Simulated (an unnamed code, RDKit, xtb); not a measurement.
**C3H3FN2O2: ranking a sample of isomers**

Which of a sample of isomers of C3H3FN2O2 is the most stable in the gas at 298.15 K, and what are its properties? The sample is small against all isomers, and the most stable one of this formula need not be in it.

The funnel: GFN2-xTB relaxations, single points with a density functional, relaxations at B3LYP-D3(BJ)/def2-SVP, harmonic vibrations (at GFN2-xTB), and a last energy at a higher level. All values are calculated.

## (1) Drawing up candidates

Isomers were taken from a list of plausible structures; this is a sample, not all of them. That gives 4 candidates.

```csv
label,SMILES,spin
c117,COc1noc(F)n1,singlet
c471,FCOc1ncno1,singlet
c841,COc1onnc1F,singlet
c958,OCc1noc(F)n1,singlet
```

Candidates are built by distance geometry, with a force field where one applies, in up to four conformers (letters a to d).

## (2) Search with GFN2-xTB

All 8 starts are relaxed the same way. One of them, c117b (taken from a list of plausible isomers, embedded by distance geometry and MMFF94), in full:

Input file start.xyz:

```xyz
11
c117b
C      0.016701     1.594274    -1.693283
C      0.277287     0.216962     0.174291
C      0.229548    -1.373458     1.509711
F      0.426794    -2.137293     2.606339
N     -0.411002    -0.728354    -0.500628
N      0.709754    -0.127538     1.376327
O      0.565429     1.397256    -0.360174
O     -0.400250    -1.780988     0.396567
H      0.487502     0.896425    -2.413309
H     -1.021628     1.528520    -1.718922
H      0.305690     2.579651    -2.042343
```

Started as:

```console
$ xtb start.xyz --gfn 2 --opt
```

The log of the run, cut to the lines that bear on the results:

```text
* xtb version 6.7.1
[...]
          :  # basis functions                  35          :
[...]
          :  # electrons                        44          :
[...]
          :  Hamiltonian                  GFN2-xTB          :
[...]
          :  net charge                          0          :
          :  unpaired electrons                  0          :
[...]
   *** convergence criteria satisfied after 11 iterations ***
[...]
   *** GEOMETRY OPTIMIZATION CONVERGED AFTER 7 ITERATIONS ***
[...]
   *** convergence criteria satisfied after 3 iterations ***
[...]
         ::                     SUMMARY                     ::
         :::::::::::::::::::::::::::::::::::::::::::::::::::::
         :: total energy             -26.634084199084 Eh    ::
         :: gradient norm              0.000571782967 Eh/a0 ::
         :: HOMO-LUMO gap              4.423448929006 eV    ::
         ::.................................................::
         :: SCC energy               -26.832019641172 Eh    ::
         :: -> isotropic ES            0.047720520449 Eh    ::
         :: -> anisotropic ES          0.001782115097 Eh    ::
         :: -> anisotropic XC          0.006704070843 Eh    ::
         :: -> dispersion             -0.006919262082 Eh    ::
         :: repulsion energy           0.197935442088 Eh    ::
         :: add. restraining           0.000000000000 Eh    ::
         :: total charge              -0.000000000000 e     ::
         :::::::::::::::::::::::::::::::::::::::::::::::::::::
[...]
        22        2.0000           -0.4440103             -12.0821 (HOMO)
        23                         -0.2814516              -7.6587 (LUMO)
[...]
     #   Z          covCN         q      C6AA      α(0)
     1   6 C        3.675     0.014    20.575     6.500
     2   6 C        3.143     0.310    21.559     7.597
     3   6 C        3.052     0.408    20.100     7.353
     4   9 F        0.786    -0.141    10.641     3.853
     5   7 N        1.982    -0.199    26.114     7.579
     6   7 N        1.853    -0.300    28.625     7.930
     7   8 O        1.705    -0.209    17.472     5.644
     8   8 O        1.819    -0.122    16.134     5.424
     9   1 H        0.924     0.074     2.042     2.235
    10   1 H        0.924     0.074     2.041     2.234
    11   1 H        0.925     0.091     1.868     2.137
[...]
     #   Z sym  total        # sym  WBO       # sym  WBO       # sym  WBO
 ---------------------------------------------------------------------------
     1   6 C    3.907 --    11 H    0.979    10 H    0.976     9 H    0.976
                             7 O    0.946
     2   6 C    3.945 --     5 N    1.506     7 O    1.171     6 N    1.168
     3   6 C    3.887 --     6 N    1.547     8 O    1.167     4 F    1.030
                             5 N    0.117
     4   9 F    1.202 --     3 C    1.030
     5   7 N    2.870 --     2 C    1.506     8 O    1.035     7 O    0.125
                             3 C    0.117
     6   7 N    3.012 --     3 C    1.547     2 C    1.168     8 O    0.118
     7   8 O    2.329 --     2 C    1.171     1 C    0.946     5 N    0.125
     8   8 O    2.447 --     3 C    1.167     5 N    1.035     6 N    0.118
     9   1 H    0.995 --     1 C    0.976
    10   1 H    0.994 --     1 C    0.976
[...]
molecular dipole:
                 x           y           z       tot (Debye)
 q only:       -0.139       0.704      -0.961
   full:       -0.182       0.496      -0.863       2.573
molecular quadrupole (traceless):
[...]
          | TOTAL ENERGY              -26.634084199084 Eh   |
          | GRADIENT NORM               0.000571782967 Eh/α |
          | HOMO-LUMO GAP               4.423448929006 eV   |
           -------------------------------------------------
[...]
```

## (3) The minima found

8 of the 8 relaxations converged. 8 distinct structures remain:

```csv
label,start,SMILES after,spin,energy (kcal/mol)
c117b,drawn,COc1noc(F)n1,singlet,0.0
c471b,drawn,FCOc1ncno1,singlet,0.5
c117a,drawn,COc1noc(F)n1,singlet,0.6
c471c,drawn,FCOc1ncno1,singlet,1.7
c471a,drawn,FCOc1ncno1,singlet,3.0
c958a,drawn,OCc1noc(F)n1,singlet,9.2
c841b,drawn,COc1onnc1F,singlet,23.4
c841a,drawn,COc1onnc1F,singlet,25.1
```

## (4) Screening with a density functional

A choice of the minima (the low ones first, few conformers of a pattern, up to a cap) and the lowest that fell apart get a single point at r2SCAN-D4/def2-SVP on the tight-binding geometry, and one at HF/STO-3G for comparison. The lowest singlets are also tried as triplets at the same geometry (label ending in t). The first, c117b:

Input file input.yaml:

```yaml
crystal:
  periodic: [false, false, false]
  atoms:
    - {symbol: C, position_ang: [0.038827, 1.593766, -1.701340]}
    - {symbol: C, position_ang: [0.282903, 0.210141, 0.125398]}
    - {symbol: C, position_ang: [0.259017, -1.321771, 1.497658]}
    - {symbol: F, position_ang: [0.386619, -2.114541, 2.518535]}
    - {symbol: N, position_ang: [-0.383602, -0.750396, -0.466094]}
    - {symbol: N, position_ang: [0.709765, -0.123717, 1.387433]}
    - {symbol: O, position_ang: [0.541481, 1.382037, -0.388217]}
    - {symbol: O, position_ang: [-0.403495, -1.777510, 0.443591]}
    - {symbol: H, position_ang: [0.467082, 0.868833, -2.395872]}
    - {symbol: H, position_ang: [-1.047764, 1.493969, -1.715285]}
    - {symbol: H, position_ang: [0.334990, 2.604646, -1.971231]}
basis:
  gaussian:
    orbitals: def2-SVP
hamiltonian:
  xc: r2scan
  dispersion: d4
scf:
  lower_state_search: "off"
```

Started as:

```console
$ dft run input.yaml --threads 2 --pin off --max-ram 4350MiB --events-out events.jsonl --progress --plain --runs-dir runs
```

The log of the run, cut to the lines that bear on the results:

```text
Warning: RAYON_NUM_THREADS=2 ignored (pool sized by the plan → 2); use --threads N
Functional definition: r2SCAN
  name "r2SCAN"
[...]
1426 factors; their error is unknown
[...]
mean field -12932.38994852 eV, -475.2565647195 hartree, gradient 3.1e-6 eV, S^2 0.000000; 0 other end points of the search recorded, 0 dependent functions left out
reference -12932.38995554 eV, -475.2565649774 hartree; 30, 30 occupied and 97, 97 virtual orbitals, 1426 factors
Total energy: -12932.45459510 eV, -475.2589404373 hartree
Checks for a lower state left out: stability, starts, cluster_reference, orbital_swaps, neighbouring_geometries, increment
```

It took 2.5 s on 2 threads of Intel Xeon at 2.70GHz, shared host.

Relative energies in kcal/mol, each column from its lowest structure that stays in one piece:

```csv
label,SMILES,spin,GFN2-xTB,HF/STO-3G,r2SCAN-D4/def2-SVP
c471b,FCOc1ncno1,singlet,0.5,1.1,0.0
c117b,COc1noc(F)n1,singlet,0.0,0.0,1.5
c958a,OCc1noc(F)n1,singlet,9.2,6.5,1.6
c471c,FCOc1ncno1,singlet,1.7,3.4,2.0
c117a,COc1noc(F)n1,singlet,0.6,1.1,3.2
c841b,COc1onnc1F,singlet,23.4,20.3,27.3
c841a,COc1onnc1F,singlet,25.1,20.2,27.7
c471bt,FCOc1ncno1,triplet,–,–,106.8
c958at,OCc1noc(F)n1,triplet,–,–,107.7
c117bt,COc1noc(F)n1,triplet,–,–,110.5
```

## (5) Third filter: density-functional geometries

3 candidates are relaxed at B3LYP-D3(BJ)/def2-SVP (chosen among the lowest in one piece). The first, c471b:

Input file input.yaml:

```yaml
crystal:
  periodic: [false, false, false]
  atoms:
    - symbol: C
      position_ang: [-1.214268, 2.365679, 0.241354]
    - symbol: C
      position_ang: [0.650425, 1.807970, 1.468799]
    - symbol: C
      position_ang: [2.426495, 2.734992, 1.967349]
    - symbol: F
      position_ang: [-0.698063, 2.317967, -1.013285]
    - symbol: "N"
      position_ang: [1.244476, 2.954219, 1.332354]
    - symbol: "N"
      position_ang: [2.541201, 1.543798, 2.459023]
    - symbol: O
      position_ang: [-0.558061, 1.449293, 1.061980]
    - symbol: O
      position_ang: [1.373332, 0.911466, 2.138528]
    - symbol: H
      position_ang: [-1.097269, 3.396500, 0.601979]
    - symbol: H
      position_ang: [-2.260413, 2.046453, 0.186957]
    - symbol: H
      position_ang: [3.187870, 3.481406, 2.050276]
basis:
  gaussian: {orbitals: def2-SVP}
hamiltonian: {xc: {name: B3LYP}, dispersion: d3bj}
scf: {lower_state_search: off}
relax: {f_tol: 0.006}
```

Started as:

```console
$ dft run input.yaml --threads 2 --pin off --max-ram 4350MiB --events-out events.jsonl --progress --plain --runs-dir runs
```

The log of the run, cut to the lines that bear on the results:

```text
Warning: RAYON_NUM_THREADS=2 ignored (pool sized by the plan → 2); use --threads N
[...]
Functional definition: B3LYP
  name "B3LYP"
[...]
1413 factors; integrals over basis functions are off by at most 2.9e-4 eV
[...]
mean field -12938.80395058 eV, -475.4922749474 hartree, gradient 2.1e-6 eV, S^2 0.000000; 0 other end points of the search recorded, 0 dependent functions left out
[...]
reference -12938.80416758 eV, -475.4922829222 hartree; 30, 30 occupied and 97, 97 virtual orbitals, 1413 factors
relax step   1: F+E_penalty+E_count = -12939.18508592 eV  Δ(F+E_penalty+E_count) = +0.000e0 eV  max|allowed force component| = 1.449e0 eV/Å  Δτ_max = 0.0000 Å  (18 SCF iters, accepted)
[...]
relax step   7: F+E_penalty+E_count = -12939.25469767 eV  Δ(F+E_penalty+E_count) = -1.202e-4 eV  max|allowed force component| = 8.905e-3 eV/Å  Δτ_max = 0.0050 Å  (14 SCF iters, accepted)
[...]
Atom 2 at     2.435813     2.735805     1.991479 Å, force     0.000584    -0.000666    -0.000361 eV/Å
Atom 3 at    -0.774056     2.287697    -1.062208 Å, force    -0.001896     0.002237    -0.000802 eV/Å
Atom 4 at     1.260161     2.976691     1.327689 Å, force     0.000811    -0.004957     0.002209 eV/Å
Atom 5 at     2.563204     1.535788     2.489069 Å, force     0.003991    -0.000258    -0.002160 eV/Å
Atom 6 at    -0.531240     1.452447     1.028072 Å, force    -0.003701     0.003648     0.000301 eV/Å
Atom 7 at     1.355704     0.914164     2.120800 Å, force    -0.000427     0.004217     0.003077 eV/Å
Atom 8 at    -1.088970     3.391980     0.582301 Å, force     0.001104    -0.001284     0.000186 eV/Å
Atom 9 at    -2.281660     2.041497     0.247739 Å, force     0.001713    -0.001556     0.001249 eV/Å
Atom 10 at     3.225795     3.478288     2.107968 Å, force    -0.002135    -0.000375     0.001406 eV/Å
Dipole moment:    -0.393975     0.360261    -0.003924 e Å
Checks for a lower state left out: stability, starts, cluster_reference, orbital_swaps, neighbouring_geometries, increment
```

Wall time 26 s (2 threads of Intel Xeon at 2.70GHz, shared host).

Energy change by step (eV): 0.0000, -0.0508, -0.0674, -0.0681, -0.0693, -0.0695, -0.0696, -0.0696.

After the run. Bond lengths: C1–F4 1.355 Å, C2–N5 1.300 Å, C3–N5 1.371 Å, C3–N6 1.305 Å, C1–O7 1.413 Å, C2–O7 1.322 Å, C2–O8 1.328 Å, N6–O8 1.407 Å, C1–H9 1.100 Å, C1–H10 1.099 Å, C3–H11 1.090 Å. Some angles: F4–C1–O7 109.8°, C2–N5–C3 101.1°, N5–C2–O7 129.5°, N5–C2–O8 114.7°, O7–C2–O8 115.9°, N5–C3–N6 115.4°, C3–N6–O8 102.9°, C1–O7–C2 116.7°, C2–O8–N6 106.0°, F4–C1–H9 109.1°.

## (6) Ranking at B3LYP-D3(BJ)/def2-SVP

| label | spin | r2SCAN-D4/def2-SVP (kcal/mol) | B3LYP-D3(BJ)/def2-SVP, relaxed (kcal/mol) | time |
| --- | --- | --- | --- | --- |
| c471b | singlet | 0.0 | 0.0 | 26 s |
| c958a | singlet | 1.6 | 1.9 | 39 s |
| c117b | singlet | 1.5 | 2.5 | 17 s |

c471b: Bond lengths: C1–F4 1.355 Å, C2–N5 1.300 Å, C3–N5 1.371 Å, C3–N6 1.305 Å, C1–O7 1.413 Å, C2–O7 1.322 Å, C2–O8 1.328 Å, N6–O8 1.407 Å, C1–H9 1.100 Å, C1–H10 1.099 Å, C3–H11 1.090 Å. Some angles: F4–C1–O7 109.8°, C2–N5–C3 101.1°, N5–C2–O7 129.5°, N5–C2–O8 114.7°, O7–C2–O8 115.9°, N5–C3–N6 115.4°, C3–N6–O8 102.9°, C1–O7–C2 116.7°, C2–O8–N6 106.0°, F4–C1–H9 109.1°.

c958a: Bond lengths: C1–C2 1.500 Å, C3–F4 1.295 Å, C2–N5 1.308 Å, C2–N6 1.380 Å, C3–N6 1.288 Å, C1–O7 1.403 Å, C3–O8 1.322 Å, N5–O8 1.411 Å, O7–H9 0.969 Å, C1–H10 1.110 Å, C1–H11 1.099 Å. Some angles: C1–C2–N5 124.3°, C1–C2–N6 120.9°, N5–C2–N6 114.8°, C2–C1–O7 111.4°, F4–C3–N6 127.7°, F4–C3–O8 116.6°, N6–C3–O8 115.7°, C2–N5–O8 103.1°, C2–N6–C3 101.0°, C3–O8–N5 105.4°.

c117b: Bond lengths: C3–F4 1.296 Å, C2–N5 1.317 Å, C2–N6 1.374 Å, C3–N6 1.286 Å, C1–O7 1.428 Å, C2–O7 1.317 Å, C3–O8 1.322 Å, N5–O8 1.414 Å, C1–H9 1.101 Å, C1–H10 1.101 Å, C1–H11 1.096 Å. Some angles: F4–C3–N6 127.4°, F4–C3–O8 116.3°, N6–C3–O8 116.3°, C2–N5–O8 102.2°, N5–C2–N6 115.6°, N5–C2–O7 124.1°, N6–C2–O7 120.3°, C2–N6–C3 100.4°, C1–O7–C2 116.5°, C3–O8–N5 105.4°.

(Part 1 of 2 ends here.)
